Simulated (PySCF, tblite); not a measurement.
# C₂₀H₁₄: electronic excitations, NMR shifts

What do calculations give for the electronic excitations, NMR shifts of C₂₀H₁₄ (`C1=C\c2cc3ccccc3cc2/C=C\c2ccccc2/1`)?

Computed with tblite 0.8.0 and PySCF 2.14.0 and routines of our own; the level stands in each step. Atoms count from 0.

### 1 The starting structure

34 atoms, charge 0, multiplicity 1; geometry from: force field, distance geometry or constructed start.

### 2 Optimising the geometry with GFN2-xTB

The job: settings as JSON, then the geometry in Å.

```
{"job": {"kind": "relax", "xc": "GFN2-xTB", "basis": "xTB"}, "charge": 0, "multiplicity": 1}
C      1.558900     1.890400    -1.462400
C      0.212200     1.828900    -1.543200
C     -0.625700     0.832800    -0.853100
C     -1.588000     1.324500     0.046600
C     -2.461100     0.451200     0.732600
C     -3.415700     0.934400     1.639500
C     -4.273300     0.061000     2.302100
C     -4.190200    -1.306200     2.066100
C     -3.250000    -1.805600     1.159800
C     -2.382000    -0.935900     0.486600
C     -1.429800    -1.417800    -0.431000
C     -0.552900    -0.549400    -1.097400
C      0.385300    -1.144400    -2.054300
C      1.729600    -1.082000    -1.986900
C      2.490600    -0.396100    -0.928300
C      3.370500    -1.183000    -0.157300
C      4.156300    -0.604200     0.837500
C      4.075200     0.758700     1.076300
C      3.212300     1.555100     0.320700
C      2.414900     0.984900    -0.682000
H      2.075600     2.691500    -1.983200
H     -0.322400     2.571100    -2.120200
H     -1.643400     2.395400     0.245800
H     -3.493000     1.996500     1.842900
H     -5.004200     0.449200     3.010900
H     -4.868500    -1.993600     2.583100
H     -3.203800    -2.873900     0.985400
H     -1.363100    -2.485700    -0.617900
H     -0.072000    -1.700600    -2.873700
H      2.328100    -1.586400    -2.733700
H      3.449600    -2.253900    -0.340400
H      4.824800    -1.223900     1.426500
H      4.683400     1.215100     1.853900
H      3.163900     2.619800     0.522500
```

Launch:

```bash
$ OMP_NUM_THREADS=1 python large_run.py task.json out
```

This one command runs all jobs of the session in turn.

Standard output:

```text
step      E/eV     max force
  0   -1358.00455    1.535
  1   -1358.10272    1.145
  2   -1358.13995    0.314
  3   -1358.15130    0.217
  4   -1358.16546    0.195
  5   -1358.16950    0.099
  6   -1358.17141    0.084
  7   -1358.17276    0.079
  8   -1358.17367    0.050
  9   -1358.17441    0.050
 10   -1358.17497    0.035
 11   -1358.17529    0.029
 12   -1358.17544    0.021
 13   -1358.17554    0.020
```

Step by step:

```
step  energy from step 0 (eV)  largest force (eV/Å)
   0                   0.0000                1.5349
   1                  -0.0982                1.1459
   2                  -0.1354                0.3140
   3                  -0.1467                0.2178
   4                  -0.1609                0.1954
   5                  -0.1649                0.0984
   6                  -0.1669                0.0840
   7                  -0.1682                0.0791
   8                  -0.1691                0.0500
   9                  -0.1699                0.0505
  10                  -0.1704                0.0350
  11                  -0.1707                0.0291
  12                  -0.1709                0.0209
  13                  -0.1710                0.0203
```

Distances of close pairs at the start and the end, largest changes first:

| bond | before (Å) | after (Å) | change (Å) |
| --- | --- | --- | --- |
| C2–C3 | 1.406 | 1.374 | -0.033 |
| C7–C8 | 1.398 | 1.367 | -0.032 |
| C10–C11 | 1.403 | 1.374 | -0.029 |
| C5–C6 | 1.392 | 1.366 | -0.025 |
| C0–C1 | 1.351 | 1.327 | -0.023 |
| C12–C13 | 1.347 | 1.327 | -0.020 |
| C14–C15 | 1.410 | 1.392 | -0.018 |
| C7–H25 | 1.095 | 1.080 | -0.015 |

The next job starts from the end point, and lists it.

### 3 Infrared spectrum with GFN2-xTB

The job: settings as JSON, then the geometry in Å.

```
{"job": {"kind": "ir", "xc": "GFN2-xTB", "basis": "xTB"}, "charge": 0, "multiplicity": 1}
C      1.547168     1.860836    -1.464479
C      0.223577     1.797466    -1.538740
C     -0.635147     0.836051    -0.828868
C     -1.579071     1.314436     0.046751
C     -2.456436     0.456056     0.735800
C     -3.419100     0.934660     1.648700
C     -4.258451     0.069570     2.292238
C     -4.177405    -1.311045     2.049875
C     -3.258688    -1.805322     1.167267
C     -2.374957    -0.939485     0.490247
C     -1.421216    -1.407520    -0.433198
C     -0.554101    -0.556784    -1.074308
C      0.393333    -1.115890    -2.051688
C      1.717062    -1.049530    -1.977248
C      2.487982    -0.397223    -0.908392
C      3.370368    -1.169930    -0.159155
C      4.144010    -0.602584     0.834779
C      4.064836     0.759542     1.074746
C      3.212523     1.540580     0.318552
C      2.408033     0.975208    -0.666424
H      2.066218     2.668664    -1.967635
H     -0.310316     2.554889    -2.101438
H     -1.648833     2.379874     0.223129
H     -3.479000     1.998558     1.830652
H     -4.991166     0.440512     2.993940
H     -4.848999    -1.979101     2.568981
H     -3.193835    -2.867451     0.976737
H     -1.367783    -2.470019    -0.631505
H     -0.062103    -1.692999    -2.848513
H      2.313964    -1.574411    -2.714300
H      3.435892    -2.230198    -0.360363
H      4.815237    -1.219356     1.413601
H      4.673942     1.213507     1.842190
H      3.154397     2.606192     0.491839
```

Standard output:

```text
mode    cm-1     km/mol
  1      27.8      0.05
  2      55.6      0.00
  3      93.8      0.03
  4      94.0      0.27
  5     137.5      0.01
  6     176.6      0.35
  7     213.5      0.00
  8     235.3      1.53
  9     264.3      0.47
 10     286.7      0.14
 11     342.9      0.68
 12     347.2      0.07
 13     376.8      0.00
 14     399.5      0.38
 15     434.8      0.06
 16     447.2      3.15
 17     454.6      3.11
 18     461.7      0.72
 19     476.7      0.37
 20     517.9      0.06
 21     539.7      1.00
 22     556.8      0.01
 23     587.8      0.79
 24     610.9      0.08
 25     637.8      0.52
 26     663.1      0.53
 27     685.5      0.24
 28     717.9      0.12
 29     724.0      3.17
 30     753.4      9.88
 31     763.7      8.20
 32     769.5      0.02
 33     782.5      7.03
 34     788.8     10.50
 35     826.6     10.60
 36     850.6      0.03
 37     856.3      6.44
 38     872.8      0.09
 39     875.1      0.23
 40     879.0     13.29
 41     881.4      0.01
 42     884.3      0.08
 43     911.0      0.02
 44     912.5      0.54
 45     915.4      0.79
 46     917.6      0.11
 47     926.5      0.09
 48     927.0      0.01
 49    1078.9      0.10
 50    1082.3      1.04
 51    1096.5      0.11
 52    1123.5      0.43
 53    1157.5      0.14
 54    1176.3      0.06
 55    1179.2      0.02
 56    1182.2      0.12
 57    1187.0      0.10
 58    1197.5      0.20
 59    1214.0      0.06
 60    1236.7      1.55
 61    1239.6      0.07
 62    1254.8      0.06
 63    1263.8      1.07
 64    1270.4      2.78
 65    1307.0      0.09
 66    1319.5      0.97
 67    1341.8      9.16
 68    1350.0      0.03
 69    1373.1      7.49
 70    1404.2      0.07
 71    1426.1      0.03
 72    1444.1      0.04
 73    1452.3      3.19
 74    1481.9      0.87
 75    1497.0      3.02
 76    1558.3      0.52
 77    1576.3      1.97
 78    1593.8      0.63
 79    1595.9      0.01
 80    1611.0      0.01
 81    1699.7      0.30
 82    1702.6      0.19
 83    3022.2      1.85
 84    3022.6     18.89
 85    3036.4     59.09
 86    3037.3    105.70
 87    3060.2     34.18
 88    3060.6      4.71
 89    3068.1     22.62
 90    3069.5     34.46
 91    3069.7      1.37
 92    3070.2      6.22
 93    3080.0     70.02
 94    3081.9     66.65
 95    3090.3    100.53
 96    3093.1     79.52
```

The strongest bands and the atoms that carry them (share of the mass-weighted mode):

| cm⁻¹ | km/mol | atoms |
| --- | --- | --- |
| 3036 | 59.1 | H20 32 %, H21 27 %, H29 18 %, H28 14 % |
| 3037 | 105.7 | H29 33 %, H28 26 %, H20 17 %, H21 15 % |
| 3060 | 34.2 | H22 70 %, H27 19 % |
| 3070 | 34.5 | H30 43 %, H33 27 %, H31 12 % |
| 3080 | 70.0 | H25 32 %, H24 31 %, H26 14 %, H23 14 % |
| 3082 | 66.7 | H31 36 %, H32 36 %, H30 11 %, H33 10 % |
| 3090 | 100.5 | H24 40 %, H25 39 % |
| 3093 | 79.5 | H32 41 %, H31 41 % |

### 4 Electronic excitations: TDDFT PBE/6-31G*

The job, as its differences from that of step 3:

```diff
@@ -1,2 +1,2 @@
-{"job": {"kind": "ir", "xc": "GFN2-xTB", "basis": "xTB"}, "charge": 0, "multiplicity": 1}
+{"job": {"kind": "uv", "basis": "6-31G*", "grid": 1, "kgrid": 0, "vcut": 1.5, "nstates": 8, "ntriplets": 3, "tda": false, "delta": ["ip_vertical", "ea_vertical"], "pop": true, "xc": "PBE"}, "charge": 0, "multiplicity": 1}
 C      1.547168     1.860836    -1.464479
```

Method: TDDFT PBE/6-31G*, vertical, gas phase, core orbitals frozen in the response, virtual orbitals cut by energy.

Standard output:

```text
start: PBE on a coarse grid of 28658 points
cycle   1  E = -769.5602093016  dE =  3.302e+00  |g| = 7.964e-01  |ddm| = 6.709e+00
cycle   2  E = -769.4760681484  dE =  8.414e-02  |g| = 9.741e-01  |ddm| = 2.460e+00
cycle   3  E = -769.7471566996  dE = -2.711e-01  |g| = 1.191e-01  |ddm| = 1.613e+00
cycle   4  E = -769.7492529073  dE = -2.096e-03  |g| = 7.810e-02  |ddm| = 2.667e-01
cycle   5  E = -769.7508354916  dE = -1.583e-03  |g| = 3.161e-02  |ddm| = 1.246e-01
cycle   6  E = -769.7510936414  dE = -2.581e-04  |g| = 9.247e-03  |ddm| = 4.251e-02
final grid: 125883 points
cycle   7  E = -769.5209409406  dE =  2.015e-05  |g| = 2.866e-02  |ddm| = 8.359e-02
cycle   8  E = -769.5199195259  dE =  1.021e-03  |g| = 6.614e-02  |ddm| = 1.169e-01
cycle   9  E = -769.5211062211  dE = -1.187e-03  |g| = 1.529e-02  |ddm| = 8.827e-02
cycle  10  E = -769.5211748288  dE = -6.861e-05  |g| = 2.451e-03  |ddm| = 1.994e-02
cycle  11  E = -769.5211760498  dE = -1.221e-06  |g| = 6.433e-04  |ddm| = 3.497e-03
cycle  12  E = -769.5211756519  dE =  3.980e-07  |g| = 2.681e-04  |ddm| = 8.863e-04
cycle  13  E = -769.5211787706  dE = -3.119e-06  |g| = 4.928e-05  |ddm| = 3.790e-04
converged SCF energy = -769.5211787706
Vertical ionisation energy (delta-SCF) = 7.0003 eV   <S^2> = 0.753
Vertical electron affinity (delta-SCF) = -0.2943 eV   <S^2> = 0.752

Static polarisability (au): isotropic 210.902, principal 147.734 194.950 290.021

Singlet excitations
state   eV       nm        f      main configurations
  1   3.6098    343.5   0.00289   H-1->L 0.65, H->L+1 0.34
  2   3.7526    330.4   0.01118   H->L 0.79, H-2->L 0.14
  3   3.8770    319.8   0.11110   H->L+1 0.52, H-1->L 0.22, H-3->L 0.19
  4   4.0214    308.3   0.00005   H->L+2 0.64, H-2->L 0.35
  5   4.1017    302.3   0.00318   H-1->L+1 0.71, H-2->L 0.14, H->L+2 0.09
  6   4.1827    296.4   0.00840   H-2->L 0.35, H-1->L+1 0.25, H->L+2 0.21
  7   4.2796    289.7   0.02629   H->L+3 0.49, H-3->L 0.48
  8   4.3936    282.2   0.00198   H-1->L+2 0.59, H-2->L+1 0.40

Triplet excitations (Tamm-Dancoff, eV): 2.8240 3.3917 3.5620
```

It took 2.3 min on 1 thread of Arm Neoverse N1, shared host; peak memory 0.62 GiB.

Frontier orbitals and where they lie:

```csv
orbital,eV,atoms
HOMO−4,-6.35,"C0 14 %, C13 14 %, C1 12 %"
HOMO−3,-5.87,"C14 10 %, C19 10 %, C17 10 %"
HOMO−2,-5.74,"C18 22 %, C15 22 %, C1 8 %"
HOMO−1,-5.29,"C14 9 %, C19 9 %, C12 9 %"
HOMO,-4.98,"C10 17 %, C3 17 %, C8 14 %"
LUMO,-1.74,"C10 16 %, C3 16 %, C8 14 %"
LUMO+1,-1.34,"C12 9 %, C1 9 %, C13 9 %"
LUMO+2,-0.96,"C18 23 %, C15 23 %, C16 8 %"
LUMO+3,-0.64,"C14 9 %, C19 9 %, C17 9 %"
```

With each of the 8 states as a Gaussian band of 0.4 eV half-width at 1/e, the curve within the window shown has maxima at 316 nm (ε 5,700) L/(mol cm). Beyond the last state computed it falls off for lack of states. The curve at chosen wavelengths:

(nm, ε (L/mol/cm)): (264, 563), (270, 992), (276, 1570), (282, 2277), (288, 3073), (293, 3760), (299, 4540), (305, 5179), (311, 5589), (317, 5712), (323, 5540), (329, 5115), (335, 4509), (340, 3930), (346, 3214), (352, 2537), (358, 1940), (364, 1441), (370, 1044), (376, 740), (382, 514), (387, 374), (393, 252), (399, 168), (405, 110), (411, 72)

Leading natural transition orbitals of singlet state 3: the hole lies on 4 C atoms about 14 % each; 4 C atoms about 6 % each; the particle on C14, C19 about 12 % each; 4 C atoms about 9 % each; C0, C13 about 7 % each.

Leading natural transition orbitals of singlet state 1: the hole lies on C14, C19 about 11 % each; 6 C atoms about 8 % each; the particle on 4 C atoms about 12 % each; 4 C atoms about 6 % each.

Ground-state properties from the same run:

```
           property  computed
  dipole moment (D)      0.12
polarisability (Å³)     31.25
 HOMO–LUMO gap (eV)      3.24
      −ε(HOMO) (eV)      4.98
```

The fields below are evaluated on a grid from the run's orbitals.

Frontier orbitals at PBE/6-31G*, with the share of their density that lies nearest to each atom:

```csv
orbital,energy (eV),lies on
HOMO,-4.98,4 C atoms about 13 % each; 4 C atoms about 6 % each
LUMO,-1.74,4 C atoms about 12 % each; 4 C atoms about 6 % each
```

ELF in a plane through or near 6 of the atoms.

Ten even steps from ' ' (0.00) to '@' (1.00):
```
                                                        
                                                        
                                                        
              ++%%%%::              ..####..            
            ..@@@@@@++              ++@@@@--            
            ..%%@@@@==              ==@@@@::  ....      
            ::**####==        ..    ==##**::--%%##      
          ..++##==--**..      ::::--**++##**%%@@%%..    
          ::++##++**++..      ..::++****%%==++@@**      
          ..----........        ..==::..====**--        
          ..----........        ..==::  ==++**--        
          ::++##++**++..      ..::++****%%--++@@**      
          ..++##::--**..      ::::--**++%%**%%@@%%..    
            ::**####==        ..    ==##**::--%%##      
            ..%%@@@@==              ==@@@@..  ....      
            ..%%@@@@++              ==@@@@--            
              ++@@%%::              ..####..            
                                                        
                                                        
                                                        
```
The map spans 16.2 Å across and 10.1 Å up, centred on the molecule. Atoms in the plane (x, y in Å): C6 (4.7, 0.7), C7 (4.7, -0.7), C15 (-3.2, -1.4), C18 (-3.2, 1.4), H30 (-3.2, -2.5), H33 (-3.2, 2.5).

log10 of the density (e/Å³) in the same plane.

Values, 10 rows by 14 columns:
```
-4.0 -4.0 -4.0 -4.0 -4.0 -4.0 -4.0 -4.0 -4.0 -4.0 -4.0 -4.0 -4.0 -4.0
-4.0 -4.0 -4.0 -3.5 -2.6 -3.1 -4.0 -4.0 -3.8 -3.0 -2.8 -3.8 -4.0 -4.0
-4.0 -4.0 -4.0 -2.0 -0.5 -1.5 -3.6 -3.0 -2.4 -1.5 -0.9 -2.3 -3.2 -4.0
-4.0 -4.0 -3.0 -1.2  0.2 -0.8 -2.7 -2.3 -1.6 -0.7 -0.2 -0.8 -1.7 -3.7
-4.0 -4.0 -2.5 -0.8  0.2 -0.6 -2.3 -2.1 -1.3 -0.5  0.1  0.3 -1.4 -3.5
-4.0 -4.0 -2.4 -0.9 -0.5 -1.0 -2.3 -2.3 -1.4 -0.8 -0.2  0.1 -1.7 -3.8
-4.0 -4.0 -2.6 -0.9  0.8 -0.5 -2.4 -2.1 -1.4 -0.4  0.2  0.0 -1.3 -3.5
-4.0 -4.0 -3.6 -1.6  0.2 -1.1 -3.2 -2.6 -2.1 -1.1 -0.5 -1.7 -2.5 -4.0
-4.0 -4.0 -4.0 -2.6 -1.5 -2.2 -4.0 -3.6 -3.0 -2.2 -1.8 -3.0 -4.0 -4.0
-4.0 -4.0 -4.0 -4.0 -3.5 -3.9 -4.0 -4.0 -4.0 -3.9 -3.6 -4.0 -4.0 -4.0
```
The map spans 16.2 Å across and 10.1 Å up, centred on the molecule. Atoms in the plane (x, y in Å): C6 (4.7, 0.7), C7 (4.7, -0.7), C15 (-3.2, -1.4), C18 (-3.2, 1.4), H30 (-3.2, -2.5), H33 (-3.2, 2.5).

On the surface of density 0.002 e/bohr³ the electrostatic potential runs from -0.79 V near C17 to 0.77 V near H26.

[end of part 1 of 2]
